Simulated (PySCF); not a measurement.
# UB3LYP/cc-pVDZ run of CH6AlOSi (SMILES [CH3][Al][O][SiH3])

What is the vertical ionisation energy of CH6AlOSi at UB3LYP/cc-pVDZ? Input form: a Python script.

The calculation is run with PySCF 2.14.0.

### 1 Starting point

CH6AlOSi has 10 atoms, charge 0, and is taken as a doublet. SMILES: `[CH3][Al][O][SiH3]`. Geometry: relaxed at PBE0-D4/def2-TZVP. This is one conformer, not always the lowest.

Bond lengths: C1–Al2 1.967 Å, Al2–O3 1.696 Å, O3–Si4 1.625 Å, C1–H5 1.095 Å, C1–H6 1.095 Å, C1–H7 1.091 Å, Si4–H8 1.489 Å, Si4–H9 1.487 Å, Si4–H10 1.488 Å. Some angles: C1–Al2–O3 116.4°, Al2–O3–Si4 163.5°, Al2–C1–H5 108.9°, Al2–C1–H6 109.0°, Al2–C1–H7 113.2°, O3–Si4–H8 111.1°, O3–Si4–H9 110.0°, O3–Si4–H10 110.0°, H5–C1–H6 107.8°, H5–C1–H7 108.9°.

### 2 A single-point energy at UB3LYP/cc-pVDZ

The input, calc.py:

```python
# [CH3][Al][O][SiH3]
from pyscf import gto, dft

system = gto.M(
    atom='''
C      0.460715     3.745059    -2.534879
Al     2.053187     0.568052    -1.447719
O      0.366985    -1.248542     0.584114
Si    -0.544052    -3.513757     2.445306
H     -1.324698     3.310422    -3.485600
H      0.027968     4.887021    -0.864928
H      1.643684     4.849037    -3.811389
H      1.297864    -5.640077     2.426030
H     -3.044349    -4.493391     1.615149
H     -0.780457    -2.560579     5.079395
''',
    spin=1,
    unit='bohr',
    basis='cc-pvdz',
    max_memory=1860,
    charge=0,
    verbose=3,
)

mf = dft.UKS(system)
mf.xc = 'b3lyp'
mf.conv_tol = 1e-10
mf.grids.level = 8
mf.kernel()
if not mf.converged:
    mf = mf.newton().run(mf.mo_coeff, mf.mo_occ)

energy = mf.e_tot
print('E = %.10f Eh' % energy)
```

Run with:

```console
$ OMP_NUM_THREADS=1 python calc.py
```

The log of the run:

```text
WARN: HOMO -0.164404958420608 >= LUMO -0.164404958420607

converged SCF energy = -648.945853457228  <S^2> = 0.75236691  2S+1 = 2.0023655
E = -648.9458534572 Eh
```

Wall time 2.1 min (1 thread of Arm Neoverse V1, shared host); peak memory 0.53 GiB.

### 3 The singlet cation, same level

The input, job.py:

```python
from pyscf import gto, dft

molecule = gto.Mole()
molecule.atom = '''
C    0.243800   1.981800  -1.341400
Al   1.086500   0.300600  -0.766100
O    0.194200  -0.660700   0.309100
Si  -0.287900  -1.859400   1.294000
H   -0.701000   1.751800  -1.844500
H    0.014800   2.586100  -0.457700
H    0.869800   2.566000  -2.016900
H    0.686800  -2.984600   1.283800
H   -1.611000  -2.377800   0.854700
H   -0.413000  -1.355000   2.687900
'''
molecule.charge = 1
molecule.basis = 'cc-pvdz'
molecule.verbose = 3
molecule.max_memory = 1860
molecule.build()

ks = dft.RKS(molecule, xc='b3lyp')
ks.grids.level = 8
ks.conv_tol = 1e-10
ks.kernel()
if not ks.converged:
    ks = ks.newton().run(ks.mo_coeff, ks.mo_occ)

e_tot = ks.e_tot
print('E = %.10f Eh' % e_tot)
```

Run with:

```console
$ OMP_NUM_THREADS=1 python job.py
```

The log of the run:

```text
converged SCF energy = -648.672969630386
E = -648.6729696304 Eh
```

Wall time 65 s (1 thread of Arm Neoverse V1, shared host); peak memory 0.51 GiB.

### 4 Summary of results

Level: UB3LYP/cc-pVDZ.

| quantity | value |
| --- | --- |
| doublet CH6AlOSi: total energy | -648.94585 Eh |
| doublet CH6AlOSi: dipole moment | 1.07 D |
| doublet CH6AlOSi: HOMO energy (highest over α and β) | -5.13 eV |
| doublet CH6AlOSi: LUMO energy (lowest over α and β) | -2.41 eV |
| doublet CH6AlOSi: ⟨S²⟩ | 0.752 |
| singlet cation: total energy | -648.67297 Eh |
| singlet cation: HOMO energy | -12.61 eV |
| singlet cation: LUMO energy | -9.57 eV |
| singlet cation: HOMO–LUMO gap | 3.03 eV |
| vertical ionisation energy (to the singlet cation) | 7.426 eV |

**Reading.** Removing an electron at fixed nuclei costs 7.43 eV (716 kJ/mol). Only the singlet of the ionised species was computed; a triplet could lie lower. Mulliken charges (doublet CH6AlOSi) run from -0.57 on O3 to +0.50 on Si4; they depend strongly on the basis.
